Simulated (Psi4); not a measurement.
**[SiCl3]+ (SMILES Cl[Si+](Cl)Cl) at HF/aug-cc-pVDZ**

Aim: the energy change on altering one bond length of [SiCl3]+ at HF/aug-cc-pVDZ, from 2 runs. 

The results are computed with Psi4 1.11.

2 further runs of the same task are left out: 2 set aside as unsound or not needed.

**1. The molecule**

The species is [SiCl3]+ (4 atoms), meant as a singlet with charge +1. SMILES: `Cl[Si+](Cl)Cl`. Geometry: relaxed at PBE0-D4/def2-TZVP.

Bond lengths: Cl1–Si2 1.947 Å, Si2–Cl3 1.947 Å, Si2–Cl4 1.947 Å. Angles: Cl1–Si2–Cl3 120.0°, Cl1–Si2–Cl4 120.0°, Cl3–Si2–Cl4 120.0°.

**2. Energy and gradient at HF/aug-cc-pVDZ**

Contents of run.py:

```python
import psi4

psi4.set_memory(2200000000)
psi4.set_num_threads(1)
psi4.core.set_output_file('cl3si.out', False)

geom = psi4.geometry("""
1 1
Cl    -1.556000    -0.622300     0.990900
Si     0.000000    -0.000100    -0.000100
Cl     1.772000    -0.669600     0.449500
Cl    -0.216000     1.292000    -1.440300
symmetry c1
""")

options = {'puream': True, 'e_convergence': 1e-09, 'd_convergence': 1e-08, 'scf_type': 'pk'}
psi4.set_options(options)

E, wfn = psi4.gradient('hf/aug-cc-pVDZ', molecule=geom, return_wfn=True)
psi4.oeprop(wfn, 'MULLIKEN_CHARGES', 'WIBERG_LOWDIN_INDICES', 'QUADRUPOLE')
print('gradient / Eh bohr^-1')
print(E.np.round(6))
print(f'energy = {wfn.energy():.10f} Eh')
for k, v in sorted(psi4.core.scalar_variables().items()):
    print(f'{k:45s} {v:18.10f}')
```

Run with:

```sh
$ python run.py
```

cl3si.out:

```text
[...]
  Running in c1 symmetry.
[...]
  Nuclear repulsion =  330.127150927455659
[...]
  Multiplicity = 1
[...]
  Nalpha       = 32
  Nbeta        = 32
[...]
    Number of basis functions: 108
[...]
   @RHF iter   1: -1667.21826018159140    4.93491e-01   2.67303e-03 DIIS/ADIIS
[...]
   @RHF iter  10: -1667.27887907302079   -1.27329e-11   1.93742e-09 DIIS
[...]
    Orbital Energies [Eh]
    ---------------------
    Doubly Occupied:
       1A   -105.092483     2A   -105.092482     3A   -105.092479
       4A    -69.194412     5A    -10.820042     6A    -10.820041
       7A    -10.820036     8A     -8.287300     9A     -8.287299
      10A     -8.287295    11A     -8.284092    12A     -8.284092
      13A     -8.284088    14A     -8.283738    15A     -8.283738
      16A     -8.283735    17A     -6.528426    18A     -4.635406
      19A     -4.634588    20A     -4.634588    21A     -1.398772
      22A     -1.352467    23A     -1.352464    24A     -0.931979
      25A     -0.818583    26A     -0.818580    27A     -0.765301
      28A     -0.728656    29A     -0.728654    30A     -0.713321
      31A     -0.713318    32A     -0.690987
[...]
  @RHF Final Energy: -1667.27887907302079
   => Energetics <=
    Nuclear Repulsion Energy =            330.1271509274556593
    One-Electron Energy =               -2948.9251704991015686
    Two-Electron Energy =                 951.5191404986251200
    Total Energy =                      -1667.2788790730207893
[...]
  -Total Gradient:
     Atom            X                  Y                   Z
    ------   -----------------  -----------------  -----------------
       1        0.010009229256     0.004007680486    -0.006369898623
       2       -0.000000714792    -0.000012956858    -0.000012260141
       3       -0.011395652938     0.004309385969    -0.002884865242
       4        0.001387138451    -0.008304109579     0.009267023996
[...]
 Multipole Moments:
 ------------------------------------------------------------------------------------
     Multipole            Electronic (a.u.)      Nuclear  (a.u.)        Total (a.u.)
 ------------------------------------------------------------------------------------
 L = 1.  Multiply by 2.5417464519 to convert [e a0] to [Debye]
 Dipole X            :          0.0000159            0.0000000            0.0000159
 Dipole Y            :         -0.0001166           -0.0000794           -0.0001960
 Dipole Z            :         -0.0001292           -0.0000794           -0.0002086
 Magnitude           :                                                    0.0002867
 L = 2.  Multiply by 1.3450342976 to convert [e a0^2] to [Debye ang]
 Quadrupole XX       :       -369.9841994          340.4374379          -29.5467614
 Quadrupole XY       :         29.8945235          -30.1904063           -0.2958828
[...]
  Mulliken Charges: (a.u.)
   Center  Symbol    Alpha    Beta     Spin     Total
       1    CL     8.59558  8.59558  0.00000 -0.19115
       2    SI     6.21327  6.21327  0.00000  1.57346
       3    CL     8.59558  8.59558  0.00000 -0.19115
       4    CL     8.59558  8.59558  0.00000 -0.19115
   Total alpha = 32.00000, Total beta = 32.00000, Total charge =  1.00000
  Wiberg Bond Indices using Orthogonal Lowdin Orbitals:
[...]
```

The script printed:

```text
gradient / Eh bohr^-1
[[ 1.0009e-02  4.0080e-03 -6.3700e-03]
 [-1.0000e-06 -1.3000e-05 -1.2000e-05]
 [-1.1396e-02  4.3090e-03 -2.8850e-03]
 [ 1.3870e-03 -8.3040e-03  9.2670e-03]]
energy = -1667.2788790730 Eh
CURRENT ENERGY                                  -1667.2788790730
CURRENT REFERENCE ENERGY                        -1667.2788790730
DD SOLVATION ENERGY                                 0.0000000000
HF KINETIC ENERGY                                1667.3633437983
HF POTENTIAL ENERGY                             -3334.6422228713
HF TOTAL ENERGY                                 -1667.2788790730
HF VIRIAL RATIO                                     1.9999493423
NUCLEAR REPULSION ENERGY                          330.1271509275
ONE-ELECTRON ENERGY                             -2948.9251704991
PCM POLARIZATION ENERGY                             0.0000000000
PE ENERGY                                           0.0000000000
SCF ITERATION ENERGY                            -1667.2788790730
SCF ITERATIONS                                     10.0000000000
SCF TOTAL ENERGY                                -1667.2788790730
TWO-ELECTRON ENERGY                               951.5191404986
```

Run time: 52 s. Hardware: 1 thread of Intel Xeon 6975P-C (Granite Rapids), shared host; peak memory 0.53 GiB.

**3. The distorted shape, same level**

Contents of run.py:

```python
import psi4

psi4.set_memory('2200 MB')
psi4.set_num_threads(1)
psi4.core.set_output_file('psi4.out', False)

geom = psi4.geometry("""
1 1
Cl
Si 1 1.946882
Cl 2 1.946883 1 119.99894
Cl 2 2.2389 1 119.99845 3 -179.98093
symmetry c1
""")

psi4.set_options({
    'basis': 'aug-cc-pVDZ',
    'reference': 'rhf',
    'puream': True,
    'e_convergence': 1e-09,
    'd_convergence': 1e-08,
    'scf_type': 'pk',
})

result, w = psi4.gradient('hf', molecule=geom, return_wfn=True)
psi4.oeprop(w, 'QUADRUPOLE', 'MAYER_INDICES', 'LOWDIN_CHARGES', title='HF')
print('gradient / Eh bohr^-1')
print(result.np.round(6))
print(f'energy = {w.energy():.10f} Eh')
```

Run with:

```sh
$ python run.py
```

psi4.out (excerpt; [...] marks lines left out):

```text
[...]
  Running in c1 symmetry.
[...]
  Nuclear repulsion =  315.293477662279543
[...]
  Multiplicity = 1
[...]
  Nalpha       = 32
  Nbeta        = 32
[...]
    Number of basis functions: 108
[...]
   @RHF iter   1: -1667.17136241885191    2.37906e-01   3.00628e-03 DIIS/ADIIS
[...]
   @RHF iter  11: -1667.25437613114786   -1.56888e-11   7.73758e-09 DIIS
[...]
  @RHF Final Energy: -1667.25437613114786
   => Energetics <=
    Nuclear Repulsion Energy =            315.2934776622795425
    One-Electron Energy =               -2919.2994075040815005
    Two-Electron Energy =                 936.7515537106540933
    Total Energy =                      -1667.2543761311476374
[...]
  -Total Gradient:
     Atom            X                  Y                   Z
    ------   -----------------  -----------------  -----------------
       1       -0.000005805216    -0.003177727957     0.009395800331
       2        0.000039600913    -0.072301292852    -0.041739216500
       3       -0.000005804750     0.006545616526    -0.007450687031
       4       -0.000027990947     0.068933404247     0.039794103206
[...]
 Multipole Moments:
 ------------------------------------------------------------------------------------
     Multipole            Electronic (a.u.)      Nuclear  (a.u.)        Total (a.u.)
 ------------------------------------------------------------------------------------
 L = 1.  Multiply by 2.5417464519 to convert [e a0] to [Debye]
 Dipole X            :          0.0002779            0.0001281            0.0004060
 Dipole Y            :         -0.4080859           -0.0501943           -0.4582802
 Dipole Z            :         -0.2355586           -0.0289619           -0.2645205
 Magnitude           :                                                    0.5291427
 L = 2.  Multiply by 1.3450342976 to convert [e a0^2] to [Debye ang]
 Quadrupole XX       :        -33.2248494            0.0000187          -33.2248307
 Quadrupole XY       :          0.0727699           -0.0733746           -0.0006047
[...]
```

The script printed:

```text
gradient / Eh bohr^-1
[[-6.0000e-06 -3.1780e-03  9.3960e-03]
 [ 4.0000e-05 -7.2301e-02 -4.1739e-02]
 [-6.0000e-06  6.5460e-03 -7.4510e-03]
 [-2.8000e-05  6.8933e-02  3.9794e-02]]
energy = -1667.2543761311 Eh
```

Wall time 52 s (1 thread of Intel Xeon 6975P-C (Granite Rapids), shared host); peak memory 0.53 GiB.

**4. Summary of results**

Level: HF/aug-cc-pVDZ.

| quantity | value |
| --- | --- |
| first shape: total energy | -1667.27888 Eh |
| first shape: HOMO energy | -18.80 eV |
| first shape: LUMO energy | -4.91 eV |
| first shape: HOMO–LUMO gap | 13.90 eV |
| first shape: largest force on an atom | 0.644 eV/Å |
| distorted shape: total energy | -1667.25438 Eh |
| distorted shape: HOMO energy | -18.40 eV |
| distorted shape: LUMO energy | -5.36 eV |
| distorted shape: HOMO–LUMO gap | 13.04 eV |
| distorted shape: largest force on an atom | 4.293 eV/Å |
| energy change with the Si2–Cl4 bond stretched from 1.947 to 2.239 Å | 0.667 eV |

In words: With the Si2–Cl4 bond stretched from 1.947 to 2.239 Å the energy rises by 0.67 eV (15.4 kcal/mol). The first shape isn't relaxed at this level, so the change isn't measured from a minimum. The largest force (first shape) is 0.64 eV/Å: the shape isn't a stationary point for this species at this level. Mulliken charges (first shape) run from -0.19 on Cl1 to +1.57 on Si2; in a basis this large or diffuse they mean little.
